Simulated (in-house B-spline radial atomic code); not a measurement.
# Pu⁸⁴⁺: excited configurations in jj coupling

Wanted: excitation energies of Pu⁸⁴⁺ as differences of total energies (ΔSCF).

The numbers are computed with in-house B-spline radial atomic code version 1 (Dirac-Hartree-Fock, average of configuration, Fermi nucleus, basis-set limit), except any that are marked as measured or tabulated.

## (1) The system

```
element       : plutonium (Z = 94)
charge        : +84
electrons     : 10
configuration : 1s2 2s2 2p6
Hamiltonian   : Dirac-Coulomb
nucleus       : Fermi, rms radius 5.895 fm
```

Settings of the run:

```ini
Z = 94
electrons = 10.0
configuration = 1s2 2s2 2p6
hamiltonian = dirac
method = hf
spin_polarised = False
nucleus = fermi
rms_radius = 5.8948
mass_number = 244
atomic_mass = 244.064204401
speed_of_light = 137.035999084
```

This reference run was done before. Its total energy is -19110.049726 hartree, and its levels are (the highest eight at most):

| orbital | occupation | energy (eV) | <r> (bohr) |
| --- | --- | --- | --- |
| 1s1/2 | 2 | -131632.3 | 0.01321 |
| 2s1/2 | 2 | -31657.1 | 0.05392 |
| 2p1/2 | 2 | -30949.1 | 0.04351 |
| 2p3/2 | 4 | -26542.5 | 0.05354 |

## (2) 1s2 2s2 2p-1 2p+4 5s1

In configurations, a minus sign after the shell means j = l − 1/2 and a plus sign j = l + 1/2; the count of electrons follows.

Settings: those of step 1 with these lines changed.

```diff
@@ -2,3 +2,3 @@
 electrons = 10.0
-configuration = 1s2 2s2 2p6
+configuration = 1s2 2s2 2p-1 2p+4 5s1
 hamiltonian = dirac
```

Main fields of the result record, rounded:

```text
{
  "status": "converged",
  "scf [iteration, energy, orbital gradient]": [
    [1, -18110.030492, 10.4],
    [2, -18135.1905266, 0.24],
    [3, -18135.2003546, 0.117],
    [4, -18135.2027021, 0.0573],
    [5, -18135.2034383, 0.00131],
    [6, -18135.2034387, 9.57e-07],
    [7, -18135.2034387, 1.91e-08]
  ],
  "energy [hartree]": {"total": -18135.2034387, "kinetic": 23684.3365157, "nuclear": -42601.3417977, "coulomb": 941.645817365, "exact_exchange": -159.843974046},
  "breit [hartree]": {"gaunt": 27.99807, "retardation": -2.314925, "frequency_dependence": -0.9039065},
  "qed [hartree]": {"self_energy": 34.87007, "uehling": -9.102699, "wichmann_kroll": 0.4955331},
  "total_with_corrections [hartree]": -18084.1299354,
  "orbitals [hartree, bohr; first row names the columns]": [
    ["name", "occ", "eps", "<r>"],
    ["1s1/2", 2.0, -4861.9602, 0.013201],
    ["2s1/2", 2.0, -1176.7555, 0.053694],
    ["2p1/2", 1.0, -1154.747, 0.043241],
    ["2p3/2", 4.0, -989.72932, 0.053223],
    ["5s1/2", 1.0, -162.30581, 0.39127]
  ],
  "sum_r [bohr^k]": {"-1": 453.3751, "1": 0.7811907, "2": 0.1957228},
  "energy_minus_base [hartree]": 974.846288,
  "energy_minus_base_with_corrections [hartree]": 971.114808
}
```

Wall time 0.23 s (1 thread, shared host).

energy_minus_base is the energy less that of the reference run.

## (3) Run with 1s2 2s1 2p6 4s1

Settings: those of step 2 with these lines changed.

```diff
@@ -2,3 +2,3 @@
 electrons = 10.0
-configuration = 1s2 2s2 2p-1 2p+4 5s1
+configuration = 1s2 2s1 2p6 4s1
 hamiltonian = dirac
```

From the record:

```text
{
  "status": "converged",
  "scf [iteration, energy, orbital gradient]": [
    [1, -18179.5205614, 32.9],
    [2, -18206.9867583, 2.52],
    [3, -18206.9513067, 0.915],
    [4, -18206.9472148, 0.357],
    [5, -18206.9525484, 0.218],
    [6, -18206.9528541, 0.029],
    [7, -18206.9528314, 0.0747],
    [8, -18206.9528495, 0.0027],
    [9, -18206.9528498, 0.0019],
    [10, -18206.9528498, 0.000232],
    [11, -18206.9528498, 7.06e-06],
    [12, -18206.9528498, 1.47e-06],
    [13, -18206.9528498, 7.55e-08]
  ],
  "energy [hartree]": {"total": -18206.9528498, "kinetic": 23772.9253101, "nuclear": -42804.403015, "coulomb": 983.610023616, "exact_exchange": -159.085168527},
  "breit [hartree]": {"gaunt": 29.83415, "retardation": -2.492849, "frequency_dependence": -0.9118251},
  "qed [hartree]": {"self_energy": 32.90279, "uehling": -8.605399, "wichmann_kroll": 0.4711912},
  "total_with_corrections [hartree]": -18155.7262149,
  "orbitals [hartree, bohr; first row names the columns]": [
    ["name", "occ", "eps", "<r>"],
    ["1s1/2", 2.0, -4854.2184, 0.013212],
    ["2s1/2", 1.0, -1161.2546, 0.054702],
    ["2p1/2", 2.0, -1148.7755, 0.043327],
    ["2p3/2", 4.0, -985.29621, 0.053319],
    ["4s1/2", 1.0, -274.00084, 0.24261]
  ],
  "sum_r [bohr^k]": {"-1": 455.5247, "1": 0.6236684, "2": 0.08973041},
  "energy_minus_base [hartree]": 903.096877,
  "energy_minus_base_with_corrections [hartree]": 899.518529
}
```

Run time: 0.38 s. Hardware: 1 thread, shared host.

## (4) Run with 1s2 2s1 2p6 6d-1

Settings: those of step 3 with these lines changed.

```diff
@@ -2,3 +2,3 @@
 electrons = 10.0
-configuration = 1s2 2s1 2p6 4s1
+configuration = 1s2 2s1 2p6 6d-1
 hamiltonian = dirac
```

From the record:

```text
{
  "status": "converged",
  "scf [iteration, energy, orbital gradient]": [
    [1, -18022.7657024, 14.4],
    [2, -18050.2857033, 0.413],
    [3, -18050.2980148, 0.202],
    [4, -18050.3009463, 0.0985],
    [5, -18050.3018618, 0.00232],
    [6, -18050.3018624, 7.11e-06],
    [7, -18050.3018624, 1.84e-08]
  ],
  "energy [hartree]": {"total": -18050.3018624, "kinetic": 23551.5682743, "nuclear": -42400.6009657, "coulomb": 957.307461178, "exact_exchange": -158.576632153},
  "breit [hartree]": {"gaunt": 29.6559, "retardation": -2.471833, "frequency_dependence": -0.9150672},
  "qed [hartree]": {"self_energy": 32.63735, "uehling": -8.535188, "wichmann_kroll": 0.4675951},
  "total_with_corrections [hartree]": -17999.4349025,
  "orbitals [hartree, bohr; first row names the columns]": [
    ["name", "occ", "eps", "<r>"],
    ["1s1/2", 2.0, -4857.5132, 0.013211],
    ["2s1/2", 1.0, -1177.6694, 0.053717],
    ["2p1/2", 2.0, -1151.6389, 0.043316],
    ["2p3/2", 4.0, -988.02236, 0.053305],
    ["6d3/2", 1.0, -103.50811, 0.57895]
  ],
  "sum_r [bohr^k]": {"-1": 451.2275, "1": 0.9589403, "2": 0.4016734},
  "energy_minus_base [hartree]": 1059.74786,
  "energy_minus_base_with_corrections [hartree]": 1055.80984
}
```

It took 0.29 s on 1 thread, shared host.

## (5) Run with 1s2 2s2 2p-2 2p+3 6f-1

Settings: those of step 4 with these lines changed.

```diff
@@ -2,3 +2,3 @@
 electrons = 10.0
-configuration = 1s2 2s1 2p6 6d-1
+configuration = 1s2 2s2 2p-2 2p+3 6f-1
 hamiltonian = dirac
```

From the record:

```text
{
  "status": "converged",
  "scf [iteration, energy, orbital gradient]": [
    [1, -18210.0833842, 13.4],
    [2, -18236.5303317, 0.228],
    [3, -18236.5401611, 0.111],
    [4, -18236.5425132, 0.0536],
    [5, -18236.5432528, 0.00158],
    [6, -18236.5432532, 8.65e-06],
    [7, -18236.5432532, 2.18e-08]
  ],
  "energy [hartree]": {"total": -18236.5432532, "kinetic": 24215.4896267, "nuclear": -43247.8878491, "coulomb": 959.380732233, "exact_exchange": -163.525763021},
  "breit [hartree]": {"gaunt": 29.53941, "retardation": -2.284556, "frequency_dependence": -0.6486981},
  "qed [hartree]": {"self_energy": 34.75112, "uehling": -9.166412, "wichmann_kroll": 0.5001072},
  "total_with_corrections [hartree]": -18183.822097,
  "orbitals [hartree, bohr; first row names the columns]": [
    ["name", "occ", "eps", "<r>"],
    ["1s1/2", 2.0, -4856.9537, 0.013207],
    ["2s1/2", 2.0, -1175.9694, 0.053742],
    ["2p1/2", 2.0, -1152.5849, 0.04332],
    ["2p3/2", 3.0, -989.29147, 0.053285],
    ["6f5/2", 1.0, -101.79776, 0.55413]
  ],
  "sum_r [bohr^k]": {"-1": 460.2539, "1": 0.934519, "2": 0.3712233},
  "energy_minus_base [hartree]": 873.506473,
  "energy_minus_base_with_corrections [hartree]": 871.422647
}
```

It took 0.29 s on 1 thread, shared host.

## (6) Run with 1s2 2s2 2p-2 2p+3 3s1

Settings: those of step 5 with these lines changed.

```diff
@@ -2,3 +2,3 @@
 electrons = 10.0
-configuration = 1s2 2s2 2p-2 2p+3 6f-1
+configuration = 1s2 2s2 2p-2 2p+3 3s1
 hamiltonian = dirac
```

From the record:

```text
{
  "status": "converged",
  "scf [iteration, energy, orbital gradient]": [
    [1, -18590.3959258, 13.3],
    [2, -18616.3595104, 0.34],
    [3, -18616.3723781, 0.166],
    [4, -18616.3754336, 0.081],
    [5, -18616.3763845, 0.0019],
    [6, -18616.3763851, 8.98e-06],
    [7, -18616.3763851, 2.27e-08]
  ],
  "energy [hartree]": {"total": -18616.3763851, "kinetic": 24756.7590997, "nuclear": -44228.9799906, "coulomb": 1021.78469865, "exact_exchange": -165.940192881},
  "breit [hartree]": {"gaunt": 30.14493, "retardation": -2.366168, "frequency_dependence": -0.6401185},
  "qed [hartree]": {"self_energy": 35.41909, "uehling": -9.339188, "wichmann_kroll": 0.5089844},
  "total_with_corrections [hartree]": -18562.6179103,
  "orbitals [hartree, bohr; first row names the columns]": [
    ["name", "occ", "eps", "<r>"],
    ["1s1/2", 2.0, -4849.0142, 0.013208],
    ["2s1/2", 2.0, -1169.9655, 0.053771],
    ["2p1/2", 2.0, -1145.9521, 0.043359],
    ["2p3/2", 3.0, -983.0108, 0.05334],
    ["3s1/2", 1.0, -481.636, 0.13105]
  ],
  "sum_r [bohr^k]": {"-1": 470.6945, "1": 0.5117411, "2": 0.04234691},
  "energy_minus_base [hartree]": 493.673341,
  "energy_minus_base_with_corrections [hartree]": 492.626834
}
```

Run time: 0.22 s. Hardware: 1 thread, shared host.

## (7) All configurations in order

| net move | configuration | energy above the reference (eV) | with Breit, QED, recoil (eV) | largest <r> (bohr) |
| --- | --- | --- | --- | --- |
| 2p3/2 → 3s | 1s2 2s2 2p-2 2p+3 3s1 | 13433.5 | 13405.1 | 0.131 |
| 2p3/2 → 6f5/2 | 1s2 2s2 2p-2 2p+3 6f-1 | 23769.3 | 23712.6 | 0.554 |
| 2s → 4s | 1s2 2s1 2p6 4s1 | 24574.5 | 24477.1 | 0.243 |
| 2p1/2 → 5s | 1s2 2s2 2p-1 2p+4 5s1 | 26526.9 | 26425.4 | 0.391 |
| 2s → 6d3/2 | 1s2 2s1 2p6 6d-1 | 28837.2 | 28730.0 | 0.579 |

The lowest of them is 2p3/2 → 3s at 13433.5 eV and the highest 2s → 6d3/2 at 28837.2 eV. Koopmans' estimate of the ionisation threshold is 26542.5 eV; 1 configuration exceeds it by over 2 % and could autoionise. Two partly filled shells share a symmetry and can mix in the average, which may lower the energy, for: 2s → 4s. These are averages over configurations, without correlation, not spectroscopic levels.
